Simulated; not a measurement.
# Sr3V: a trial structure relaxed

Where does Sr3V go from the start given, Cu3Au (L1_2) type (Pm-3m, No. 221)?

Program: an electronic-structure code. Level of theory: DFT PBE, scalar-relativistic, plane waves, PAW. These are calculated values, not measurements.

### 1 The structure to begin with

It takes space group Pm-3m (No. 221, cubic). The conventional cell has a = 4.764 Å, b = 4.764 Å, c = 4.764 Å, α = 90.00°, β = 90.00°, γ = 90.00°. Around Sr (site symmetry 4/mmm) lie 8 Sr at 3.37 Å and 4 V at 3.37 Å. V (site symmetry m-3m) has 12 Sr at 3.37 Å as nearest neighbours.

Coordinates:

```cif
data_structure
_symmetry_space_group_name_H-M 'Pm-3m'
_symmetry_Int_Tables_number 221
_cell_length_a 4.7644
_cell_length_b 4.7644
_cell_length_c 4.7644
_cell_angle_alpha 90.000
_cell_angle_beta 90.000
_cell_angle_gamma 90.000
_cell_volume 108.15
loop_
_atom_site_label
_atom_site_type_symbol
_atom_site_symmetry_multiplicity
_atom_site_Wyckoff_symbol
_atom_site_fract_x
_atom_site_fract_y
_atom_site_fract_z
_atom_site_occupancy
Sr1 Sr 3 c 0.00000 0.50000 0.50000 1
V1 V 1 a 0.00000 0.00000 0.00000 1
```

### 2 A first look at the start

input.yaml reads:

```yaml
crystal:
  lattice:
    - [4.7644349053, 0.0, 0.0]
    - [0.0, 4.7644349053, 0.0]
    - [0.0, 0.0, 4.7644349053]
  atoms:
    - { symbol: Sr, position: [0.0, 0.5, 0.5] }
    - { symbol: Sr, position: [0.5, 0.0, 0.5] }
    - { symbol: Sr, position: [0.5, 0.5, 0.0] }
    - { symbol: V, position: [0.0, 0.0, 0.0], spin: 2.0 }
basis:
  ecutwfc: 420
kpoints:
  mp_grid: { grid: [4, 4, 4] }
hamiltonian:
  xc: pbe
scf:
  occupations: { method: gaussian, width: 0.1 }
  lower_state_search: "off"
output:
  forces: true
  stress: true
  eigenvalues: true
  populations: true
magnetization:
  spin_polarized: true
```

Command:

```bash
$ dft run input.yaml --threads 1 --pin off --max-ram 2560MiB --backend cpu --events-out ev --progress --plain --runs-dir out
```

Standard output, shortened:

```text
[...]
SCF converged after 18 iterations
Magnetization: 3.8123 μB (23.4061 up, 19.5939 down)
Absolute magnetization: 3.8702 μB (∫|ρ↑−ρ↓|, with the PAW one-centre terms)
Spin contamination: 0.1642 ħ² per cell (⟨S²⟩ above its minimum at these occupations)
Per-site moments (μB) at R_I (Å): [(0.06637589199965153, 1.3896977448995504), (0.06637589199965145, 1.3896977448995504), (0.06637589199965163, 1.3896977448995504), (3.09079232507629, 1.3896977448995504)]
Free energy (F): -13540.842660 eV
[...]
E sigma→0 (E₀):  -13540.835556 eV
Entropy (-TS):   -0.014207 eV (-3.552 meV/atom)
Fermi energy:    10.703732 eV
[...]
--- Forces (eV/Å), atoms counted from 1 ---
  atom   1  Sr     0.00000000     0.00000000     0.00000000
  atom   2  Sr    -0.00000000    -0.00000000    -0.00000000
  atom   3  Sr    -0.00000000    -0.00000000    -0.00000000
  atom   4  V     -0.00000000     0.00000000    -0.00000000
[...]
--- Stress (GPa, compression-positive) ---
       13.316062       0.000000       0.000000
        0.000000      13.316062       0.000000
        0.000000       0.000000      13.316062
  P = ⅓ Tr σ = 13.3161 GPa (133.161 kbar)
--- Band table (eV; the first three rows and the last of 20) ---
  k-point 0 ↑: bands = ["-53.8734", "-27.7680", "-27.7680", "-27.7680", "-24.8934", "-24.6181", "-24.6181", "-7.4987", "-7.4987", "-7.4987", "-6.6947", "-6.6947", "-6.6947", "-6.3651", "-6.3651", "-6.3651", "5.8941", "8.5410", "8.8591", "8.8591", "9.3892", "9.3892", "9.3892", "12.1404", [...]
--- Löwdin populations: 4 sites ---
  site symbol       q [e]    m [muB]
     0     Sr      9.0858    -0.0545
     1     Sr      9.0858    -0.0545
     2     Sr      9.0858    -0.0545
     3      V     13.6431     3.5706
  spilling = 0.048825 (of n_electrons = 43.000000)
```

It took 6.8 s on 1 thread of Arm Neoverse V2, shared host; peak memory 0.35 GiB.

By site:

```csv
atom,moment in the atom's sphere (μB),Löwdin electrons
Sr1,0.07,9.09
Sr2,0.07,9.09
Sr3,0.07,9.09
V4,3.09,13.64
```

The Löwdin counts miss 2.10 of the 43 electrons, which the atomic orbitals do not span, so they are no charges.

Read-out: pressure 13.3 GPa, largest force 0.00 eV/Å, gap on this mesh none (metal). With stress or forces this large, a rough relaxation on a coarse mesh goes ahead of the careful one.

### 3 Coarse relaxation

input.yaml, as its differences from that of step 2:

```diff
@@ -9,3 +9,3 @@
     - { symbol: Sr, position: [0.5, 0.5, 0.0] }
-    - { symbol: V, position: [0.0, 0.0, 0.0], spin: 2.0 }
+    - { symbol: V, position: [0.0, 0.0, 0.0], spin: 3.4 }
 basis:
@@ -26 +26,6 @@
   spin_polarized: true
+relax:
+  adjacent_minimum: "off"
+  f_tol: 0.04
+  max_steps: 70
+  cell: { stress_tol: 0.4 }
```

Command:

```bash
$ dft run input.yaml --threads 1 --pin off --max-ram 2560MiB --backend cpu --events-out ev --progress --plain --runs-dir out
```

Standard output:

```text
Warning: RAYON_NUM_THREADS=1 ignored (pool sized by the plan → 1); use --threads N
Engine: dft, aarch64-unknown-linux-gnu
Pseudopotentials: kind: paw
Pseudopotential: Sr, paw, valence charge 10, recommended cutoff 420 eV (normal), Sr.paw
Pseudopotential: V, paw, valence charge 13, recommended cutoff 420 eV (normal), V.paw
Functional definition: PBE
  parameter kappa = 0.804
  parameter beta = 0.06672455060314922
  exchange = pbe_x(kappa = kappa, mu = beta*pi^2/3)
  correlation = pbe_c(beta = beta)
Crystal: 4 atoms, lattice volume = 108.152 Å³
Basis set: ecut = 420 eV, 2103 PW (Γ), exchange–correlation on 64×64×64 points (8 copies of the dense FFT grid, shifted against one another)
Bands: 28, of which v1, the nominal top of the filled ones, is band 22 counted from 1 (21 counted from 0)
Symmetry: 48 space group operations
Space group: Pm-3m (ITA 221), of the structure as read, at distance tolerance 4.8e-5 Å
Magnetic group: BNS 221.92 (UNI 1594), of the structure as read, at distance tolerance 4.8e-5 Å
k-points: 10 of 64
Non-local potential: Sr, projectors of the file, l = 0: 3, l = 1: 2, l = 2: 2
Non-local potential: V, projectors of the file, l = 0: 3, l = 1: 2, l = 2: 3, l = 3: 1
PAW form: soft (Blöchl's): semilocal exchange-correlation on the pseudo side does not see the compensation charge
PAW one-centre angular grid: Sr, 110 points (default); XC on 64 Gauss nodes
PAW one-centre angular grid: V, 590 points (default); XC on 64 Gauss nodes
Initial density: superposition of atomic densities (chi_scale 0.1, normalization cell, long waves kept (reshape's long-wave potential 0.00 eV rms))
Starting moments: Σ|m| = 3.4 μB on 1 of 4 sites
Initial wavefunctions: pseudopotential atomic-orbital guess
Functional: x = pbe(κ = 0.804, μ = 0.2195149727645171), c = pbe(β = 0.06672455060314922)
SCF iter   1: F=—  HF=-13540.628508 eV  |F-HF|=—  |Δ(HF+E_count)|=         —  Δρ=6.18e-2 (↑6.18e-2 ↓2.37e-2)  dr2=3.87e0  dr2_m=1.72e0  M=3.080 μB ∫|m|=3.081 μB  β_m=0.30  ethr=3.10e-3  ⟨swp⟩=7.2  Hψ=2753  notcnv=0
preconditioner: auto → Kerker (q_TF=auto, 2.340 Å⁻¹)  [metal: Δε(μ)=0.068 eV  Ē_g=12.686 eV  σ=0.100 eV  W_gap=0.35  n_scr=26 (ndim 8)  ℏωp=19.2 eV  f_vac=0.000  D(μ)=5.50/eV (n_scr^D=56)]
spin=Collinear: Kerker preconditioning applied to the charge; magnetization (m = ρ↑ − ρ↓) channel mixes plain (no charge-response kernel on spin).
SCF iter   2: F=—  HF=-13540.728147 eV  |F-HF|=—  |Δ(HF+E_count)|=   9.96e-2  Δρ=2.09e-2 (↑1.91e-2 ↓2.09e-2)  dr2=1.70e0  dr2_m=7.98e-2  M=3.837 μB ∫|m|=3.895 μB  β_m=1.00  ethr=3.10e-3  ⟨swp⟩=2.9  Hψ=1142  notcnv=0  defer=15
preconditioner: auto → Resta (q_TF=auto, 2.340 Å⁻¹)  ε∞=3.4  [insulator: Δε(μ)=0.124 eV  Ē_g=12.499 eV  σ=0.100 eV  W_gap=0.51  n_scr=26 (ndim 8)  ℏωp=19.2 eV  f_vac=0.000  D(μ)=2.64/eV (n_scr^D=18)  ε∞_Penn≈3.4]
spin=Collinear: Resta preconditioning applied to the charge; magnetization (m = ρ↑ − ρ↓) channel mixes plain (no charge-response kernel on spin).
SCF iter   3: F=—  HF=-13540.813028 eV  |F-HF|=—  |Δ(HF+E_count)|=   8.49e-2  Δρ=9.49e-3 (↑3.65e-3 ↓9.49e-3)  dr2=1.30e-1  dr2_m=2.38e-2  M=3.797 μB ∫|m|=3.876 μB  β_m=0.30  ethr=3.10e-3  ⟨swp⟩=2.4  Hψ=771  notcnv=0  defer=15
SCF iter   4: F=—  HF=-13540.836411 eV  |F-HF|=—  |Δ(HF+E_count)|=   2.34e-2  Δρ=1.49e-2 (↑1.49e-2 ↓5.13e-3)  dr2=1.67e-1  dr2_m=9.64e-2  M=3.695 μB ∫|m|=3.751 μB  β_m=0.30  ethr=3.02e-4  ⟨swp⟩=2.4  Hψ=1009  notcnv=0  defer=15
SCF iter   5: F=—  HF=-13540.836889 eV  |F-HF|=—  |Δ(HF+E_count)|=   4.77e-4  Δρ=4.10e-3 (↑1.38e-3 ↓4.10e-3)  dr2=3.38e-2  dr2_m=5.30e-3  M=3.833 μB ∫|m|=3.894 μB  β_m=1.00  ethr=3.02e-4  ⟨swp⟩=2.4  Hψ=729  notcnv=0  defer=15
SCF iter   6: F=—  HF=-13540.843944 eV  |F-HF|=—  |Δ(HF+E_count)|=   7.06e-3  Δρ=1.52e-3 (↑6.70e-4 ↓1.52e-3)  dr2=2.17e-3  dr2_m=1.11e-3  M=3.831 μB ∫|m|=3.895 μB  β_m=0.30  ethr=7.86e-5  ⟨swp⟩=2.0  Hψ=679  notcnv=0  defer=15
SCF iter   7: F=—  HF=-13540.842839 eV  |F-HF|=—  |Δ(HF+E_count)|=   1.11e-3  Δρ=2.10e-3 (↑2.10e-3 ↓1.19e-3)  dr2=2.39e-3  dr2_m=2.65e-3  M=3.808 μB ∫|m|=3.870 μB  β_m=0.30  ethr=5.05e-6  ⟨swp⟩=2.1  Hψ=676  notcnv=0  defer=15
SCF iter   8: F=—  HF=-13540.842760 eV  |F-HF|=—  |Δ(HF+E_count)|=   7.95e-5  Δρ=2.24e-3 (↑2.24e-3 ↓7.88e-4)  dr2=4.07e-3  dr2_m=2.26e-3  M=3.805 μB ∫|m|=3.865 μB  β_m=0.30  ethr=5.05e-6  ⟨swp⟩=1.8  Hψ=609  notcnv=0  defer=15
SCF iter   9: F=—  HF=-13540.842563 eV  |F-HF|=—  |Δ(HF+E_count)|=   1.96e-4  Δρ=7.14e-4 (↑2.66e-4 ↓7.14e-4)  dr2=3.36e-4  dr2_m=2.33e-4  M=3.819 μB ∫|m|=3.880 μB  β_m=1.00  ethr=5.05e-6  ⟨swp⟩=2.0  Hψ=637  notcnv=0  defer=15
SCF iter  10: F=—  HF=-13540.842759 eV  |F-HF|=—  |Δ(HF+E_count)|=   1.96e-4  Δρ=7.28e-4 (↑7.28e-4 ↓1.87e-4)  dr2=5.32e-4  dr2_m=2.06e-4  M=3.813 μB ∫|m|=3.874 μB  β_m=0.30  ethr=7.82e-7  ⟨swp⟩=2.0  Hψ=800  notcnv=0  defer=15
SCF iter  11: F=—  HF=-13540.842677 eV  |F-HF|=—  |Δ(HF+E_count)|=   8.22e-5  Δρ=2.44e-4 (↑2.44e-4 ↓1.81e-4)  dr2=1.03e-5  dr2_m=4.43e-5  M=3.815 μB ∫|m|=3.876 μB  β_m=1.00  ethr=7.82e-7  ⟨swp⟩=1.9  Hψ=608  notcnv=0  defer=15
SCF iter  12: F=—  HF=-13540.842715 eV  |F-HF|=—  |Δ(HF+E_count)|=   3.84e-5  Δρ=5.04e-4 (↑5.04e-4 ↓1.15e-4)  dr2=6.35e-4  dr2_m=3.87e-5  M=3.820 μB ∫|m|=3.881 μB  β_m=1.00  ethr=2.41e-8  ⟨swp⟩=3.0  Hψ=1052  notcnv=0  defer=16
SCF iter  13: F=—  HF=-13540.842646 eV  |F-HF|=—  |Δ(HF+E_count)|=   6.90e-5  Δρ=2.13e-4 (↑6.61e-5 ↓2.13e-4)  dr2=1.31e-4  dr2_m=5.61e-6  M=3.817 μB ∫|m|=3.878 μB  β_m=0.30  ethr=2.41e-8  ⟨swp⟩=2.0  Hψ=987  notcnv=0  defer=16
SCF iter  14: F=—  HF=-13540.842638 eV  |F-HF|=—  |Δ(HF+E_count)|=   8.66e-6  Δρ=2.23e-4 (↑2.23e-4 ↓1.67e-4)  dr2=5.71e-6  dr2_m=3.75e-5  M=3.814 μB ∫|m|=3.875 μB  β_m=0.30  ethr=2.41e-8  ⟨swp⟩=2.1  Hψ=940  notcnv=0  defer=16
SCF iter  15: F=—  HF=-13540.842647 eV  |F-HF|=—  |Δ(HF+E_count)|=   8.99e-6  Δρ=2.15e-4 (↑2.15e-4 ↓1.29e-4)  dr2=1.30e-5  dr2_m=2.92e-5  M=3.814 μB ∫|m|=3.874 μB  β_m=0.30  ethr=1.33e-8  ⟨swp⟩=2.0  Hψ=769  notcnv=0  defer=16
SCF iter  16: F=—  HF=-13540.842661 eV  |F-HF|=—  |Δ(HF+E_count)|=   1.48e-5  Δρ=1.42e-4 (↑1.42e-4 ↓1.36e-4)  dr2=1.39e-4  dr2_m=1.01e-7  M=3.816 μB ∫|m|=3.876 μB  β_m=1.00  ethr=1.33e-8  ⟨swp⟩=2.5  Hψ=1001  notcnv=0  defer=16
SCF iter  17: F=—  HF=-13540.842657 eV  |F-HF|=—  |Δ(HF+E_count)|=   4.19e-6  Δρ=2.47e-4 (↑2.47e-4 ↓7.56e-5)  dr2=5.24e-5  dr2_m=2.57e-5  M=3.812 μB ∫|m|=3.872 μB  β_m=0.30  ethr=1.33e-8  ⟨swp⟩=2.4  Hψ=1014  notcnv=0  defer=16
SCF iter  18: F=—  HF=-13540.842655 eV  |F-HF|=—  |Δ(HF+E_count)|=   1.82e-6  Δρ=7.05e-5 (↑7.05e-5 ↓6.05e-5)  dr2=1.62e-7  dr2_m=4.26e-6  M=3.813 μB ∫|m|=3.873 μB  β_m=0.30  ethr=1.33e-8  ⟨swp⟩=2.0  Hψ=804  notcnv=0  defer=16
Mixer restart at iter 18: flushing history
spin-set hold released at iteration 18 (site moments' squared step at or under half its running peak, from the soft ceiling on): the magnetisation degrees of freedom join the quasi-Newton model from the next iteration; the mixer history was flushed
SCF iter  19: F=—  HF=-13540.842657 eV  |F-HF|=—  |Δ(HF+E_count)|=   1.72e-6  Δρ=6.81e-5 (↑6.81e-5 ↓4.82e-5)  dr2=6.67e-7  dr2_m=3.35e-6  M=3.813 μB ∫|m|=3.873 μB  β_m=0.58  ethr=3.77e-10  ⟨swp⟩=2.2  Hψ=991  notcnv=0  defer=16
SCF iter  20: F=—  HF=-13540.842664 eV  |F-HF|=—  |Δ(HF+E_count)|=   7.13e-6  Δρ=1.64e-4 (↑1.64e-4 ↓2.55e-5)  dr2=6.17e-5  dr2_m=4.96e-6  M=3.814 μB ∫|m|=3.874 μB  β_m=0.39  ethr=3.77e-10  ⟨swp⟩=3.7  Hψ=1124  notcnv=0  defer=16  recentre
SCF iter  21: F=—  HF=-13540.842660 eV  |F-HF|=—  |Δ(HF+E_count)|=   4.19e-6  Δρ=1.95e-5 (↑1.95e-5 ↓8.29e-6)  dr2=1.98e-7  dr2_m=1.84e-7  M=3.812 μB ∫|m|=3.872 μB  β_m=0.70  ethr=3.77e-10  ⟨swp⟩=3.4  Hψ=1098  notcnv=0  defer=16
SCF iter  22: F=—  HF=-13540.842660 eV  |F-HF|=—  |Δ(HF+E_count)|=   5.09e-8  Δρ=1.09e-5 (↑1.09e-5 ↓2.81e-6)  dr2=1.14e-7  dr2_m=4.39e-8  M=3.812 μB ∫|m|=3.872 μB  β_m=0.85  ethr=2.33e-10  ⟨swp⟩=8.0  Hψ=2119  notcnv=0
SCF iter  23: F=-13540.842660 eV  HF=-13540.842660 eV  |F-HF|=1.09e-10  |Δ(HF+E_count)|=   1.44e-8  Δρ=8.26e-7 (↑8.26e-7 ↓3.57e-7)  dr2=6.94e-10  dr2_m=2.17e-10  M=3.812 μB ∫|m|=3.872 μB  ethr=2.33e-10  ⟨swp⟩=4.2  Hψ=1653  notcnv=0
SCF 1 converged in 23 iterations: F = -13540.842660 eV  dr2 = 6.94e-10
relax step   1: F+E_penalty+E_count = -13540.84266002 eV  Δ(F+E_penalty+E_count) = +0.000e0 eV  max|allowed force component| = 1.640e-29 eV/Å  Δτ_max = 0.0000 Å  P = +13.316 GPa  Ω = 108.152 Å³  (23 SCF iters, dr2 threshold 1.00e-7 eV, accepted)
[... from here on, the SCF cycles and remarks between the steps are left out ...]
relax step   2: F+E_penalty+E_count = -13541.88347787 eV  Δ(F+E_penalty+E_count) = -1.041e0 eV  max|allowed force component| = 3.813e-30 eV/Å  Δτ_max = 0.0000 Å  P = +7.194 GPa  Ω = 124.753 Å³  energy of the carried Pulay correction = -1.039e-3 eV  (11 SCF iters, dr2 threshold 4.00e-7 eV, accepted)
relax step   3: F+E_penalty+E_count = -13542.42956688 eV  Δ(F+E_penalty+E_count) = -5.461e-1 eV  max|allowed force component| = 8.940e-30 eV/Å  Δτ_max = 0.0000 Å  P = +2.779 GPa  Ω = 142.971 Å³  energy of the carried Pulay correction = -2.022e-3 eV  (11 SCF iters, dr2 threshold 4.00e-7 eV, accepted)
relax step   4: F+E_penalty+E_count = -13542.56796108 eV  Δ(F+E_penalty+E_count) = -1.384e-1 eV  max|allowed force component| = 2.800e-29 eV/Å  Δτ_max = 0.0000 Å  P = +0.411 GPa  Ω = 157.401 Å³  energy of the carried Pulay correction = -2.707e-3 eV  (11 SCF iters, dr2 threshold 4.00e-7 eV, accepted)
relax step   5: F+E_penalty+E_count = -13542.57093110 eV  Δ(F+E_penalty+E_count) = -2.970e-3 eV  max|allowed force component| = 3.090e-30 eV/Å  Δτ_max = 0.0000 Å  P = -0.148 GPa  Ω = 161.290 Å³  energy of the carried Pulay correction = -2.880e-3 eV  (7 SCF iters, dr2 threshold 4.00e-7 eV, accepted)
relax step   6: F+E_penalty+E_count = -13542.62580771 eV  Δ(F+E_penalty+E_count) = -5.488e-2 eV  max|allowed force component| = 4.881e-30 eV/Å  Δτ_max = 0.0000 Å  P = +0.455 GPa  Ω = 161.290 Å³  stress off target by 4.55e-1 GPa  SCF on the basis re-selected at this cell (its energy is not comparable with the rows above)  (9 SCF iters)
relax step   7: F+E_penalty+E_count = -13542.63140153 eV  Δ(F+E_penalty+E_count) = -5.594e-3 eV  max|allowed force component| = 3.492e-30 eV/Å  Δτ_max = 0.0000 Å  P = +0.117 GPa  Ω = 164.541 Å³  energy of the carried Pulay correction = -1.635e-4 eV  (7 SCF iters, dr2 threshold 4.00e-7 eV, accepted)
relax step   8: F+E_penalty+E_count = -13542.63155709 eV  Δ(F+E_penalty+E_count) = -1.556e-4 eV  max|allowed force component| = 3.451e-30 eV/Å  Δτ_max = 0.0000 Å  P = +0.116 GPa  Ω = 164.541 Å³  stress off target by 1.16e-1 GPa  SCF on the basis re-selected at this cell (its energy is not comparable with the rows above)  (7 SCF iters)
basis re-selected at this cell: Δ(F+E_penalty+E_count) = -1.556e-4 eV, ΔP = -0.002 GPa vs the last step (what re-selecting the basis moved, of the pressure what is left beyond the Pulay correction that the steps carried, after the strain that the cell walked since its last selection, with what the two solves' SCF thresholds leave and, on support functions, any second-order correction that the steps lacked; it is no measure of the basis error at this ecutwfc). This SCF's stress stands 1.16e-1 GPa from its target on what of the cell is left free (relax.cell.stress_tol is 4.00e-1 GPa) and its largest allowed force component is 3.45e-30 eV/Å (relax.f_tol is 4.00e-2 eV/Å): within both
SCF converged after 7 iterations
Magnetization: 4.0386 μB (23.5193 up, 19.4807 down)
Absolute magnetization: 4.3699 μB (∫|ρ↑−ρ↓|, with the PAW one-centre terms)
Spin contamination: 0.2575 ħ² per cell (⟨S²⟩ above its minimum at these occupations)
Per-site moments (μB) at R_I (Å): [(0.030148398763646715, 1.5983333592839486), (0.030148398763647034, 1.5983333592839486), (0.030148398763646833, 1.5983333592839486), (3.5340036840607287, 1.5983333592839486)]
Free energy (F): -13542.631557 eV
Harris-Foulkes:  -13542.631557 eV  (|F-HF|=2.51e-10)
Internal energy: -13542.602693 eV  (E = F + TS)
E sigma→0 (E₀):  -13542.617125 eV
Entropy (-TS):   -0.028864 eV (-7.216 meV/atom)
Fermi energy:    6.430178 eV
--- Per-component energies (eV) ---
  E_band       = -627.634521
  E_kinetic    = 1059.816505
  E_local      = -3758.658264  (includes V_loc(G=0)·N_el)
  E_nonlocal   = 570.894746
  E_hartree    = 1233.805718
  E_xc         = -642.299480
  E_vxc        = -640.647113  (∫ρ·V_xc dr)
  E_paw        = -9201.540742  (= ΣΔE_a)
  E_vpaw       = -326.652604  (= ΣTr[D̂ρ^β])
  E_aug_tail   = 0.000272  (compensation charges beyond the density's cutoff)
  E_ewald      = -2804.621447
  E_smearing   = -0.028864  (= −TS)
  E_closure    = 0.000000  (closes the sum)
  Σ components = -13542.631557   (vs F -13542.631557, Δ=0.00e0)
--- Forces (eV/Å), atoms counted from 1 ---
  atom   1  Sr     0.00000000     0.00000000     0.00000000
  atom   2  Sr    -0.00000000    -0.00000000     0.00000000
  atom   3  Sr    -0.00000000    -0.00000000     0.00000000
  atom   4  V     -0.00000000    -0.00000000    -0.00000000
  max |Σ_I F_I| component: 5.39e-30 eV/Å
--- Stress (GPa, compression-positive) ---
        0.115501      -0.000000      -0.000000
       -0.000000       0.115501       0.000000
       -0.000000       0.000000       0.115501
  P = ⅓ Tr σ = 0.1155 GPa (1.155 kbar)
--- Band table (eV; the first three rows and the last of 20) ---
  k-point 0 ↑: bands = ["-58.2476", "-32.1306", "-32.1306", "-32.1306", "-29.7128", "-29.6618", "-29.6618", "-11.8935", "-11.8935", "-11.8935", "-11.6492", "-11.6492", "-11.6492", "-11.5557", "-11.5557", "-11.5557", "2.2302", "5.2048", "5.3325", "5.3325", "5.7475", "5.7475", "5.7475", "7.7367", "7.7367", "7.7367", "7.7527", "7.7527"]
[... 3 lines left out ...]
--- Relaxed structure (6 steps of the walk, 6 accepted, 2 SCFs on fresh bases) ---
  F+E_penalty+E_count = -13542.63155709 eV   max|allowed force component| = 3.451e-30 eV/Å   (the final SCF, on the basis selected at the relaxed cell)
  cell:  # Å, volume = 164.5414 Å³
    - [5.479720518527779, 1.1033973639718538e-32, -3.723464559148656e-33]
    - [1.0905578310092722e-32, 5.479720518527779, 5.777789833161707e-34]
    - [-3.723464559148656e-33, 5.777789833161707e-34, 5.479720518527779]
  atoms:
    - { symbol: Sr, position: [7.895127129705349e-38, 0.5, 0.5] }
    - { symbol: Sr, position: [0.5, -5.263418083783213e-38, 0.5] }
    - { symbol: Sr, position: [0.5, 0.5, 4.210734463317201e-37] }
    - { symbol: V, position: [-6.447687147036566e-36, 2.6843432203625707e-36, -4.21073446327908e-37] }
--- Löwdin populations: 4 sites ---
  site symbol       q [e]    m [muB]
     0     Sr      9.3029    -0.0555
     1     Sr      9.3029    -0.0555
     2     Sr      9.3029    -0.0555
     3      V     13.4753     3.8899
  spilling = 0.037581 (of n_electrons = 43.000000)
```

It took 47 s on 1 thread of Arm Neoverse V2, shared host; peak memory 0.43 GiB.

The steps of the relaxation:

| step | energy from step 1 (eV/cell) | largest force component (eV/Å) | pressure (GPa) | volume (Å³) |
| --- | --- | --- | --- | --- |
| 1 | 0.0000 | 0.0000 | 13.32 | 108.15 |
| 2 | -1.0408 | 0.0000 | 7.19 | 124.75 |
| 3 | -1.5869 | 0.0000 | 2.78 | 142.97 |
| 4 | -1.7253 | 0.0000 | 0.41 | 157.40 |
| 5 | -1.7283 | 0.0000 | -0.15 | 161.29 |
| 6 | -1.7831 | 0.0000 | 0.45 | 161.29 |
| 7 | -1.7887 | 0.0000 | 0.12 | 164.54 |
| 8 | -1.7889 | 0.0000 | 0.12 | 164.54 |

Step 1 is the start. Steps 6, 8 each repeat the geometry before them on a plane-wave basis chosen anew, so the energy can jump there without any move.

|  | before | after | change |
| --- | --- | --- | --- |
| a (Å) | 4.764 | 5.480 | +15.0 % |
| b (Å) | 4.764 | 5.480 | +15.0 % |
| c (Å) | 4.764 | 5.480 | +15.0 % |
| volume (Å³/atom) | 27.04 | 41.14 | +52.1 % |
| shortest distance (Å) | 3.369 | 3.875 | +15.0 % |
| space group (0.01 Å) | Pm-3m | Pm-3m | same |

The run keeps the 48 symmetry operations of the start, so it could not have lowered the symmetry.

Per atom:

```csv
atom,moment in the atom's sphere (μB),Löwdin electrons
Sr1,0.03,9.30
Sr2,0.03,9.30
Sr3,0.03,9.30
V4,3.53,13.48
```

The Löwdin counts miss 1.62 of the 43 electrons, which the atomic orbitals do not span, so they are no charges.

(Part 1 of 2 ends here.)
